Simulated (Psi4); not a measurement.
# M06-L/def2-SVP (core potential) run of CH6O3Sn (SMILES C[Sn](O)(O)O)

Aim: the vertical ionisation energy of CH6O3Sn at M06-L/def2-SVP (core potential), from 2 runs. 

The results are computed with Psi4 1.11.

1 further run of the same task is left out (set aside as unsound or not needed). Runs told in other sessions of the task aren't counted.

## (1) The structure to begin with

CH6O3Sn has 11 atoms, charge 0, and is taken as a singlet. SMILES: `C[Sn](O)(O)O`. Geometry: relaxed at PBE0-D4/def2-TZVP. This is one conformer, not always the lowest.

Bond lengths: C1–Sn2 2.109 Å, Sn2–O3 1.959 Å, Sn2–O4 1.959 Å, Sn2–O5 1.959 Å, C1–H6 1.089 Å, C1–H7 1.089 Å, C1–H8 1.089 Å, O3–H9 0.961 Å, O4–H10 0.961 Å, O5–H11 0.961 Å. Some angles: C1–Sn2–O3 112.6°, C1–Sn2–O4 112.6°, C1–Sn2–O5 112.6°, O3–Sn2–O4 106.2°, O3–Sn2–O5 106.2°, O4–Sn2–O5 106.2°, Sn2–C1–H6 109.0°, Sn2–C1–H7 109.1°, Sn2–C1–H8 109.0°, Sn2–O3–H9 111.8°.

## (2) Energy and forces at M06-L/def2-SVP (core potential)

job.inp reads:

```
memory 2200 mb

molecule {
  C     -3.08928647     1.55231553     0.30464275
  Sn     0.45772946    -0.22967731    -0.04514556
  O      1.24413899    -2.40762447     2.84426458
  O      3.24654948     2.19244135    -0.30265854
  O      0.67758020    -2.38092264    -3.05088724
  H     -2.85802179     3.30925059     1.35100300
  H     -3.83017250     1.94853440    -1.57400958
  H     -4.37329868     0.30014520     1.31392657
  H      2.89574072    -2.06620765     3.51727165
  H      4.33401128     1.82243298    -1.70901162
  H      1.29502931    -4.04070689    -2.64939603
  units au
  symmetry c1
}

set globals {
  basis                def2-SVP
  puream               true
  e_convergence        1e-09
  d_convergence        1e-08
  scf_type             pk
  dft_radial_points    99
  dft_spherical_points 590
}

e_tot, wfn = gradient("m06-l", return_wfn=True)
oeprop(wfn, "MAYER_INDICES", "WIBERG_LOWDIN_INDICES", "LOWDIN_CHARGES")
```

Started as:

```
$ psi4 job.inp job.out -n 1
```

job.out:

```text
[...]
    !!!  WARNING: ECP capability is in beta. Please check occupations closely.  !!!
[...]
  Running in c1 symmetry.
[...]
  Nuclear repulsion =  302.222051869139761
[...]
  Multiplicity = 1
[...]
  Nalpha       = 29
  Nbeta        = 29
[...]
    Number of basis functions: 112
[...]
   @RKS iter   1:  -480.93682254651299   -1.31643e+00   1.17519e-02 ADIIS/DIIS
[...]
   @RKS iter  13:  -481.64457343496497   -5.68434e-13   2.44253e-09 DIIS
[...]
  @RKS Final Energy:  -481.64457343496497
   => Energetics <=
    Nuclear Repulsion Energy =            302.2220518691397615
    One-Electron Energy =               -1345.0318741697292353
    Two-Electron Energy =                 612.9858654909654661
    DFT Exchange-Correlation Energy =     -51.8206166253408895
    Empirical Dispersion Energy =           0.0000000000000000
    VV10 Nonlocal Energy =                  0.0000000000000000
    Total Energy =                       -481.6445734349649683
[...]
 Multipole Moments:
 ------------------------------------------------------------------------------------
     Multipole            Electronic (a.u.)      Nuclear  (a.u.)        Total (a.u.)
 ------------------------------------------------------------------------------------
 L = 1.  Multiply by 2.5417464519 to convert [e a0] to [Debye]
 Dipole X            :          0.1747655           -0.2015277           -0.0267622
 Dipole Y            :         -0.0849976            0.0980446            0.0130471
 Dipole Z            :         -0.0186781            0.0208691            0.0021910
 Magnitude           :                                                    0.0298537
[...]
  -Total Gradient:
     Atom            X                  Y                   Z
    ------   -----------------  -----------------  -----------------
       1       -0.000662610107     0.000337047498     0.000067028477
       2        0.011146598606    -0.005593885285    -0.001107335124
       3       -0.000500235859     0.010314388372    -0.011795116427
       4       -0.010561027059    -0.011698953596    -0.001317440426
       5        0.000219328014     0.006691783340     0.014199015755
       6        0.000464088686    -0.004144552410    -0.002208116175
       7        0.002517137660    -0.001245288383     0.003780991751
       8        0.003590234199     0.002078189580    -0.002236152012
       9       -0.002759947305    -0.000560872052    -0.001378112194
      10       -0.001895322630     0.000417251251     0.002462621970
      11       -0.000911737029     0.002945853918    -0.000550230053
[...]
```

It took 47 s on 1 thread of Intel Xeon 6975P-C (Granite Rapids), shared host; peak memory 0.91 GiB.

## (3) The doublet cation: the energy at UM06-L/def2-SVP (core potential)

job.in reads:

```
memory 2200 mb

molecule mol {
  1 2
  C
  Sn 1 r2
  O 2 r3 1 a3
  O 2 r4 3 a4 1 d4
  O 2 r5 4 a5 3 d5
  H 1 r6 2 a6 4 d6
  H 1 r7 6 a7 2 d7
  H 1 r8 6 a8 7 d8
  H 3 r9 2 a9 4 d9
  H 4 r10 2 a10 3 d10
  H 5 r11 2 a11 4 d11

  r2 = 2.108701
  r3 = 1.959427
  a3 = 112.55584
  r4 = 1.95942
  a4 = 106.2045
  d4 = 123.62201
  r5 = 1.959434
  a5 = 106.1926
  d5 = -112.7706
  r6 = 1.089022
  a6 = 109.04931
  d6 = -32.86773
  r7 = 1.08903
  a7 = 109.89108
  d7 = -119.48331
  r8 = 1.089035
  a8 = 109.88951
  d8 = -121.04142
  r9 = 0.960904
  a9 = 111.82647
  d9 = -6.31833
  r10 = 0.960906
  a10 = 111.81589
  d10 = 106.52736
  r11 = 0.960908
  a11 = 111.82382
  d11 = 106.52137
  symmetry c1
  no_reorient
  no_com
}

set {
  basis                def2-SVP
  reference            uks
  puream               true
  e_convergence        1e-09
  d_convergence        1e-08
  scf_type             pk
  dft_radial_points    99
  dft_spherical_points 590
  maxiter              100
}

e, wfn = energy("m06-l", return_wfn=True)
oeprop(wfn, "WIBERG_LOWDIN_INDICES", "QUADRUPOLE", "DIPOLE", title="M06-L")
```

Started as:

```
$ psi4 -i job.in -o job.out -n 1
```

job.out:

```text
[...]
    !!!  WARNING: ECP capability is in beta. Please check occupations closely.  !!!
[...]
  Running in c1 symmetry.
[...]
  Nuclear repulsion =  302.222059264142729
[...]
  Multiplicity = 2
[...]
  Nalpha       = 29
  Nbeta        = 28
[...]
    Number of basis functions: 112
[...]
   @UKS iter   1:  -480.76926863530713   -1.18632e+00   9.65663e-03 DIIS/ADIIS
[...]
   @UKS iter  23:  -481.28707533753538   -1.76215e-12   3.79058e-09 DIIS
[...]
   @S^2 Observed:                7.557763509E-01
[...]
    Orbital Energies [Eh]
    ---------------------
    Alpha Occupied:
       1A    -19.206589     2A    -19.206567     3A    -19.206559
       4A    -10.285981     5A     -5.270089     6A     -3.624082
       7A     -3.624081     8A     -3.621694     9A     -1.252931
      10A     -1.252925    11A     -1.234023    12A     -1.225832
      13A     -1.225832    14A     -1.178654    15A     -1.143026
      16A     -1.143016    17A     -0.872516    18A     -0.715652
      19A     -0.665605    20A     -0.665598    21A     -0.584021
      22A     -0.584017    23A     -0.580072    24A     -0.544583
      25A     -0.538233    26A     -0.538225    27A     -0.503937
      28A     -0.503914    29A     -0.502225
    Alpha Virtual:
[...]
  @UKS Final Energy:  -481.28707533753538
   => Energetics <=
    Nuclear Repulsion Energy =            302.2220592641427288
    One-Electron Energy =               -1331.5059987097083649
    Two-Electron Energy =                 599.4216697104770901
    DFT Exchange-Correlation Energy =     -51.4248056024468028
    Empirical Dispersion Energy =           0.0000000000000000
    VV10 Nonlocal Energy =                  0.0000000000000000
    Total Energy =                       -481.2870753375353843
  UHF NO Occupations:
  HONO-2 :   27  A 1.9991365
  HONO-1 :   28  A 1.9991355
[...]
 Multipole Moments:
 ------------------------------------------------------------------------------------
     Multipole            Electronic (a.u.)      Nuclear  (a.u.)        Total (a.u.)
 ------------------------------------------------------------------------------------
 L = 1.  Multiply by 2.5417464519 to convert [e a0] to [Debye]
 Dipole X            :         -0.0016207            0.0020151            0.0003944
 Dipole Y            :          0.0024406           -0.0023204            0.0001202
 Dipole Z            :          0.2911385           -0.2250569            0.0660815
 Magnitude           :                                                    0.0660828
 L = 2.  Multiply by 1.3450342976 to convert [e a0^2] to [Debye ang]
 Quadrupole XX       :       -199.8234566          168.1934712          -31.6299853
 Quadrupole XY       :         -0.0015513           -0.0006808           -0.0022321
[...]
```

Wall time 86 s (1 thread of Intel Xeon 6975P-C (Granite Rapids), shared host); peak memory 0.91 GiB.

## (4) Outcome

At M06-L/def2-SVP (core potential):

| quantity | value |
| --- | --- |
| singlet CH6O3Sn: total energy | -481.64457 Eh |
| singlet CH6O3Sn: dipole moment | 0.08 D |
| singlet CH6O3Sn: HOMO energy | -6.78 eV |
| singlet CH6O3Sn: LUMO energy | -0.86 eV |
| singlet CH6O3Sn: HOMO–LUMO gap | 5.91 eV |
| singlet CH6O3Sn: largest force on an atom | 0.813 eV/Å |
| doublet cation: total energy | -481.28708 Eh |
| doublet cation: HOMO energy (highest over α and β) | -13.04 eV |
| doublet cation: LUMO energy (lowest over α and β) | -12.63 eV |
| doublet cation: ⟨S²⟩ | 0.756 |
| vertical ionisation energy (to the doublet cation) | 9.728 eV |

In words: Removing an electron at fixed nuclei costs 9.73 eV (224 kcal/mol). The largest force (singlet CH6O3Sn) is 0.81 eV/Å: the shape isn't a stationary point for this species at this level. −ε(HOMO) before ionisation, 6.78 eV, is 2.95 eV below this ionisation energy. 
